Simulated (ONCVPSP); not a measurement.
**O: generating and testing an ONCV potential**

Do these settings give a usable potential? It is generated, then checked for transferability, scattering, ghosts and hardness.

Method: ONCVPSP 4.0.1, PBE, non-relativistic.

## (1) Starting point

Typed settings, in words:

| Item | Value |
| --- | --- |
| element | oxygen (O, Z = 8) |
| type | optimised norm-conserving Vanderbilt (ONCV) |
| frozen core | [He] |
| valence charge | 6 |
| reference configuration | 2s2 2p4 |
| partial waves | 2s: rc 0.90 bohr, ncon 3, nbas 6, qcut 6.8 1/bohr, 2 projectors, debl 2.5 Ha; 2p: rc 2.10 bohr, ncon 4, nbas 7, qcut 5.1 1/bohr, 2 projectors, debl 0.3 Ha; d scattering state at 0.11 Ha: rc 1.75 bohr, ncon 4, nbas 8, qcut 5.3 1/bohr, 2 projectors, debl 3.4 Ha |
| local potential | polynomial inside 0.75 bohr (lpopt 5, dvloc0 -1 Ha) |
| core correction | Teter function, fcfact 3.75, rcfact 1.65 |

The outer shells as boxes (Hund's rule for the drawing; the calculation is spin-unpolarised):

```
[He] core
2s [↑↓]
2p [↑↓][↑ ][↑ ]
```

An earlier all-electron run gives the scale for the radii.

All-electron outer shells of the reference configuration (PBE, non-relativistic, ld1.x):

```
shell  level (eV)  outermost node (bohr)  outermost maximum (bohr)
   1s     -514.26                      –                      0.13
   2s      -23.91                   0.28                      0.87
   2p       -9.04                      –                      0.82
```

## (2) Generating the potential

O.dat reads:

```
# ATOM AND REFERENCE CONFIGURATION
# atsym  z   nc   nv     iexc    psfile
  O 8.00    1    2        4      upf
#
#   n    l    f
    1    0    2.00
    2    0    2.00
    2    1    4.00
#
# PSEUDOPOTENTIAL AND OPTIMIZATION
# lmax
    2
#
#   l,   rc,      ep,       ncon, nbas, qcut
    0    0.90    0.00    3    6    6.80
    1    2.10    0.00    4    7    5.10
    2    1.75    0.11    4    8    5.30
#
# LOCAL POTENTIAL
# lloc, lpopt,  rc(5),   dvloc0
    4    5    0.75   -1.00
#
# VANDERBILT-KLEINMAN-BYLANDER PROJECTORs
# l, nproj, debl
    0    2    2.50
    1    2    0.30
    2    2    3.40
#
# MODEL CORE CHARGE
# icmod, fcfact, rcfact
    3    3.75    1.65
#
# LOG DERIVATIVE ANALYSIS
# epsh1, epsh2, depsh
   -2.00    5.00    0.02
#
# OUTPUT GRID
# rlmax, drl
    6.00    0.01
#
# TEST CONFIGURATIONS
# ncnf
    4
# nvcnf
#   n    l    f
    2
    2    0    2.00
    2    1    3.00
#
    2
    2    0    2.00
    2    1    2.00
#
    2
    2    0    2.00
    2    1    1.00
#
    2
    2    0    1.00
    2    1    4.00
#
```

Command:

```sh
$ oncvpspnr.x < O.dat > O.out
```

The output, O.out (without the consistency checks and plot data):

```text
ONCVPSP  (Optimized Norm-Conservinng Vanderbilt PSeudopotential)
scalar-relativistic version 4.0.1

#   n    l    f        energy (Ha)
    1    0    2.00    -1.8898628E+01
    2    0    2.00    -8.7884697E-01
    2    1    4.00    -3.3212778E-01

Reference configufation results
  iterations    20
  all-electron total energy (Ha)   -7.49451520D+01

Begin loop to  construct optimized pseudo wave functions
and semi-local pseudopoentials for all angular momenta

   Wellstate for l =  0  n =  4
     eigenvalue =   1.6212
     asymptotic potential =   2.1212
     half-point radius =  3.6733

Calculating optimized projector #   1

 for l=   0

    Fraction of norm inside rc  0.365229
    Optimizing pswf for qcut=   6.79 a_B^-1,  ecut=  23.06 Ha
    Residual kinetic energy error=  4.70D-03 Ha

    Energy error per electron        Cutoff
         Ha          eV             Ha
         0.01000     0.27211       19.08
         0.00100     0.02721       81.25
         0.00010     0.00272      127.49

Calculating optimized projector #   2

 for l=   0

    Fraction of norm inside rc  0.053891
    Optimizing pswf for qcut=   6.79 a_B^-1,  ecut=  23.06 Ha
    Residual kinetic energy error=  1.80D-03 Ha

    Energy error per electron        Cutoff
         Ha          eV             Ha
         0.01000     0.27211       13.41
         0.00100     0.02721       25.92
         0.00010     0.00272       68.22
         0.00001     0.00027      177.08

WARNING wellstate: negative energy specified for n= 3 l=  1
WARNING scattering state with energy  0.25000000
WARNING will be used for the first projector

   Wellstate for l =  1  n =  3
     eigenvalue =   0.2500
     asymptotic potential =   0.7500
     half-point radius =  5.8354

Calculating optimized projector #   1

 for l=   1

    Fraction of norm inside rc  0.879845
    Optimizing pswf for qcut=   5.09 a_B^-1,  ecut=  12.97 Ha
    Residual kinetic energy error=  8.82D-04 Ha

    Energy error per electron        Cutoff
         Ha          eV             Ha
         0.01000     0.27211       10.21
         0.00100     0.02721       13.21
         0.00010     0.00272       30.81
         0.00001     0.00027       39.58

Calculating optimized projector #   2

 for l=   1

    Fraction of norm inside rc  0.093732
    Optimizing pswf for qcut=   5.09 a_B^-1,  ecut=  12.97 Ha
    Residual kinetic energy error=  6.31D-04 Ha

    Energy error per electron        Cutoff
         Ha          eV             Ha
         0.01000     0.27211        9.20
         0.00100     0.02721       12.40
         0.00010     0.00272       21.13
         0.00001     0.00027       38.54

   Wellstate for l =  2  n =  3
     eigenvalue =   0.1100
     asymptotic potential =   0.6100
     half-point radius = 18.2583

   Wellstate for l =  2  n =  5
     eigenvalue =   3.5100
     asymptotic potential =   4.0100
     half-point radius =  3.4987

Calculating optimized projector #   1

 for l=   2

    Fraction of norm inside rc  0.000738
    Optimizing pswf for qcut=   5.31 a_B^-1,  ecut=  14.09 Ha
    Residual kinetic energy error=  2.45D-07 Ha

    Energy error per electron        Cutoff
         Ha          eV             Ha
         0.01000     0.27211        0.25
         0.00100     0.02721        0.62
         0.00010     0.00272        2.57
         0.00001     0.00027        6.89

Calculating optimized projector #   2

 for l=   2

    Fraction of norm inside rc  0.171568
    Optimizing pswf for qcut=   5.31 a_B^-1,  ecut=  14.09 Ha
    Residual kinetic energy error=  6.51D-03 Ha

    Energy error per electron        Cutoff
         Ha          eV             Ha
         0.01000     0.27211       12.96
         0.00100     0.02721       19.82
         0.00010     0.00272       78.75
         0.00001     0.00027       96.52

Construct Vanderbilt / Kleinmman-Bylander projectors

B matrix Hermiticity error, ll=   0
   1   2    3.0761E-08

  Orthonormal projector coefficients  1.4175E+01  3.9429E+00

B matrix Hermiticity error, ll=   1
   1   2   -1.2939E-08

  Orthonormal projector coefficients -3.8040E+00 -2.0223E+00

B matrix Hermiticity error, ll=   2
   1   2   -5.7659E-10

  Orthonormal projector coefficients -2.6905E+01 -2.3284E+00

Model core correction analysis
  based on d2Exc/dn_idn_j

d2excae - all-electron derivatives

   -5.333236D-02   -4.547264D-02
   -4.547481D-02   -4.344017D-02

d2excps - pseudofunction derivatives with no core correction

   -5.475817D-02   -4.473688D-02
   -4.473836D-02   -4.240215D-02

rms 2nd derivative error    1.023976E-03

rmatch, rhocmatch    0.4187    6.3641

Teter function model core charge with specified parameters

d2excps - pseudofunction derivatives with core correction

   -5.015983D-02   -4.382330D-02
   -4.382417D-02   -4.220924D-02

rms 2nd derivative error    2.063073E-03

Pseudoatom total energy  -15.093816

Diagnostic tests using Vanderbilt-Kleinman-Bylander pseudopotentials
  1 or more projectors used as specified by nproj input data

   l    rcore       rmatch      e in        delta e   norm test  slope test

   0   0.9004558   0.9277956  -0.8788470   0.0001110   1.0000276   1.0009150
   0   0.9004558   0.9277956   1.6211530   0.0002500   1.0000144   1.0000144

   1   2.1055991   2.1695296  -0.3321278  -0.0000004   0.9999993   0.9999987
   1   2.1055991   2.1695296   0.2500000   0.0000000   1.0000000   1.0000000

   2   1.7596904   1.8131184   0.1100000  -0.0000000   1.0000000   1.0000000
   2   1.7596904   1.8131184   3.5100000   0.0000000   1.0000000   1.0000000

 Testing for bound ghosts
   n   l    E NL Schr. Eq   E Basis Diag.   E Cutoff

   1   0       -0.878736       -0.838082    154.18

   2   1       -0.332128       -0.331910     50.24

       2                       -8.811746    110.01  WARNING - GHOST(-)

 Testing for highly-localized positive-energy ghosts
       l    <radius>/rc     E Basis Diag.   E Cutoff

Test configuration 0

   n   l     f        eae           eps        diff
   1   0  2.0000  -18.89862798
   2   0  2.0000   -0.87884697   -0.87873596    1.11D-04
   2   1  4.0000   -0.33212778   -0.33212816   -3.76D-07

    Total energies and differences
      AE_ref= -7.49451520D+01  AE_tst= -7.49451520D+01  dif=  0.00D+00
      PS_ref= -1.50938161D+01  PS_tst= -1.50938161D+01  dif= -3.02D-14
      PSP excitation error=  3.02D-14

Test configuration 1

   n   l     f        eae           eps        diff
   1   0  2.0000  -19.59209213
   2   0  2.0000   -1.45570746   -1.44906737    6.64D-03
   2   1  3.0000   -0.89878416   -0.87887259    1.99D-02

    Total energies and differences
      AE_ref= -7.49451520D+01  AE_tst= -7.43410370D+01  dif=  6.04D-01
      PS_ref= -1.50938161D+01  PS_tst= -1.44972910D+01  dif=  5.97D-01
      PSP excitation error=  7.59D-03

Test configuration 2

   n   l     f        eae           eps        diff
   1   0  2.0000  -20.48056974
   2   0  2.0000   -2.14194294   -2.10885743    3.31D-02
   2   1  2.0000   -1.58927348   -1.51470288    7.46D-02

    Total energies and differences
      AE_ref= -7.49451520D+01  AE_tst= -7.31065080D+01  dif=  1.84D+00
      PS_ref= -1.50938161D+01  PS_tst= -1.33066486D+01  dif=  1.79D+00
      PSP excitation error=  5.15D-02

Test configuration 3

   n   l     f        eae           eps        diff
   1   0  2.0000  -21.54843498
   2   0  2.0000   -2.91851412   -2.83330189    8.52D-02
   2   1  1.0000   -2.38709613   -2.21413576    1.73D-01

    Total energies and differences
      AE_ref= -7.49451520D+01  AE_tst= -7.11267450D+01  dif=  3.82D+00
      PS_ref= -1.50938161D+01  PS_tst= -1.14467641D+01  dif=  3.65D+00
      PSP excitation error=  1.71D-01

Test configuration 4

   n   l     f        eae           eps        diff
   1   0  2.0000  -19.59551009
   2   0  1.0000   -1.46060438   -1.47745185   -1.68D-02
   2   1  4.0000   -0.90259319   -0.90206348    5.30D-04

    Total energies and differences
      AE_ref= -7.49451520D+01  AE_tst= -7.37835659D+01  dif=  1.16D+00
      PS_ref= -1.50938161D+01  PS_tst= -1.39244868D+01  dif=  1.17D+00
      PSP excitation error= -7.74D-03
```

The banner says scalar-relativistic, but this is the non-relativistic program.

Wall time 2.9 s (1 thread, shared host).

The projector energies used in the p channel were -0.332, 0.250 Ha; the program set a typed value aside.

Partial waves on a coarse radial grid (AE all-electron, PS pseudo):

| r (bohr) | 2s AE | 2s PS |
| --- | --- | --- |
| 0.105 | -0.4205 | 0.1242 |
| 0.210 | -0.2162 | 0.2584 |
| 0.315 | 0.1286 | 0.4010 |
| 0.420 | 0.4444 | 0.5436 |
| 0.525 | 0.6830 | 0.6813 |
| 0.630 | 0.8405 | 0.8096 |
| 0.735 | 0.9278 | 0.9109 |
| 0.840 | 0.9609 | 0.9594 |
| 0.945 | 0.9548 | 0.9548 |
| 1.050 | 0.9222 | 0.9222 |
| 1.155 | 0.8728 | 0.8728 |
| 1.260 | 0.8136 | 0.8136 |
| 1.365 | 0.7498 | 0.7498 |
| 1.470 | 0.6849 | 0.6849 |
| 1.575 | 0.6212 | 0.6212 |
| 1.680 | 0.5603 | 0.5603 |
| 1.785 | 0.5031 | 0.5031 |
| 1.890 | 0.4500 | 0.4500 |
| 1.995 | 0.4013 | 0.4013 |
| 2.100 | 0.3569 | 0.3569 |
| 2.205 | 0.3167 | 0.3168 |
| 2.310 | 0.2806 | 0.2806 |
| 2.415 | 0.2482 | 0.2482 |
| 2.520 | 0.2192 | 0.2193 |
| 2.625 | 0.1934 | 0.1935 |
| 2.730 | 0.1705 | 0.1705 |

Densities times 4π (e/bohr³); a dash where the program caps the true core:

| r (bohr) | pseudo valence | true core | model core |
| --- | --- | --- | --- |
| 0.105 | 3.052 | – | 22.18 |
| 0.315 | 5.134 | 29.31 | 12.2 |
| 0.525 | 7.083 | 1.374 | 3.407 |
| 0.735 | 7.471 | 0.06998 | 0.3781 |
| 0.945 | 5.821 | 0.003761 | 0.005595 |
| 1.155 | 3.674 | 0.000211 | 0.0005017 |
| 1.365 | 2.005 | 1.222e-05 | 2.436e-06 |
| 1.575 | 1.019 | 7.538e-07 | 1.624e-05 |
| 1.785 | 0.5307 | 0 | 1.077e-06 |
| 1.995 | 0.296 | 0 | 5.039e-07 |
| 2.205 | 0.1709 | 0 | 0 |
| 2.415 | 0.1002 | 0 | 0 |
| 2.625 | 0.0596 | 0 | 0 |

## (3) Transferability, from the output's test configurations

The tests as a table, with energies relative to 2s2 2p4.

```csv
valence configuration,charge,ΔE all-electron (eV),error AE − PS (meV)
2s2 2p3,+1,16.439,+207
2s2 2p2,+2,50.033,+1401
2s2 2p1,+3,103.894,+4653
2s1 2p4,+1,31.608,-211
```

## (4) Does it scatter like the atom?

Taken from the files of the generation run. The phase is arctan(r·R′/R) of the radial function R, unwrapped, with energies in Ha. A pole is an energy at which the radial function vanishes at the test radius. The pseudo phase is shifted by a multiple of π to meet the all-electron one at the reference energy. Levels narrower than the energy grid can be missing from the poles. The last column is the largest difference on the grid between −0.5 and +0.5 Ha.

| channel | radius (bohr) | reference (Ha) | poles AE | poles PS | window around the reference with phases within 0.05 rad (Ha) | largest difference near zero (rad) |
| --- | --- | --- | --- | --- | --- | --- |
| s | 0.91 | -0.88 | none | none | the whole range | 0.000 |
| p | 2.13 | -0.33 | -0.12, 3.24 | -0.12, 2.79 | below 2.6 | 0.000 |
| d | 1.78 | 0.11 | 3.40 | 3.40 | the whole range | 0.000 |

Phases (rad) along the scan:

| E (Ha) | d AE | d PS | p AE | p PS |
| --- | --- | --- | --- | --- |
| -1.98 | 1.252 | 1.253 | 1.250 | 1.249 |
| -1.62 | 1.221 | 1.222 | 1.197 | 1.196 |
| -1.26 | 1.182 | 1.183 | 1.105 | 1.103 |
| -0.90 | 1.130 | 1.131 | 0.886 | 0.885 |
| -0.54 | 1.056 | 1.056 | -0.188 | -0.189 |
| -0.18 | 0.943 | 0.943 | -1.500 | -1.500 |
| 0.18 | 0.757 | 0.757 | -1.833 | -1.833 |
| 0.54 | 0.422 | 0.423 | -2.150 | -2.150 |
| 0.90 | -0.130 | -0.128 | -2.839 | -2.856 |
| 1.26 | -0.696 | -0.693 | -3.842 | -3.882 |
| 1.62 | -1.048 | -1.045 | -4.285 | -4.320 |
| 1.98 | -1.246 | -1.244 | -4.470 | -4.505 |
| 2.34 | -1.368 | -1.367 | -4.570 | -4.612 |
| 2.70 | -1.453 | -1.452 | -4.638 | -4.693 |
| 3.06 | -1.518 | -1.518 | -4.690 | -4.773 |
| 3.42 | -1.573 | -1.573 | -4.736 | -4.880 |
| 3.78 | -1.626 | -1.625 | -4.782 | -5.108 |
| 4.14 | -1.681 | -1.680 | -4.836 | -6.122 |
| 4.50 | -1.748 | -1.744 | -4.910 | -7.331 |
| 4.86 | -1.841 | -1.827 | -5.041 | -7.588 |

## (5) Plane-wave cutoff and ghosts

Read off the output, the cutoffs (Ha) at which the residual kinetic energy of the hardest occupied pseudo-wave falls to 1 and 0.1 mHa per electron: 81 Ha and 127 Ha.

The program's own ghost test: GHOST(-) flagged for d at -239.8 eV; no localised positive-energy state flagged.

Cutoff (Ha) at which the first wave of each channel reaches a given error (Ha per electron):

| error | s | p | d |
| --- | --- | --- | --- |
| 1.0e-02 | 19.1 | 10.2 | 0.3 |
| 3.2e-03 | 26.2 | 11.5 | 0.4 |
| 1.0e-03 | 81.3 | 13.2 | 0.6 |
| 3.2e-04 | 105.4 | 20.4 | 1.1 |
| 1.0e-04 | 127.5 | 30.8 | 2.6 |

## (6) Results

| quantity | value |
| --- | --- |
| cutoffs for 1 and 0.1 mHa per electron, occupied waves | 81 Ha and 127 Ha |
| bound ghosts | d at -239.78 eV |
| GHOST(+) flags | none at low energy |
| largest test error (AE − PS) | +4653 meV, for 2s2 2p1 |
| largest phase difference near zero energy, channels read | 0.000 rad |
| rms error of d²Exc/dn², without and with the model core | 1.02 and 2.06 mHa |
| projector energies reset by the program | p: -0.332, 0.250 Ha |

A bound ghost (d) makes it unfit for use: electrons can fall into a state that the atom doesn't have. The worst unpolarised test, 2s2 2p1, is off by 4653 meV on 103.9 eV; by total energies transferability rates as poor. That test lies far up in energy; among those under 40 eV, nearer to bonding, the largest error is 211 meV. The potential is very hard: the looser tolerance needs 81 Ha. At the looser tolerance the 2s wave is the slowest; 2p needs 13 Ha. Near zero energy the phases of the channels with partial waves agree within 0.001 rad. These are tests on the free atom; a crystal test is still owed.
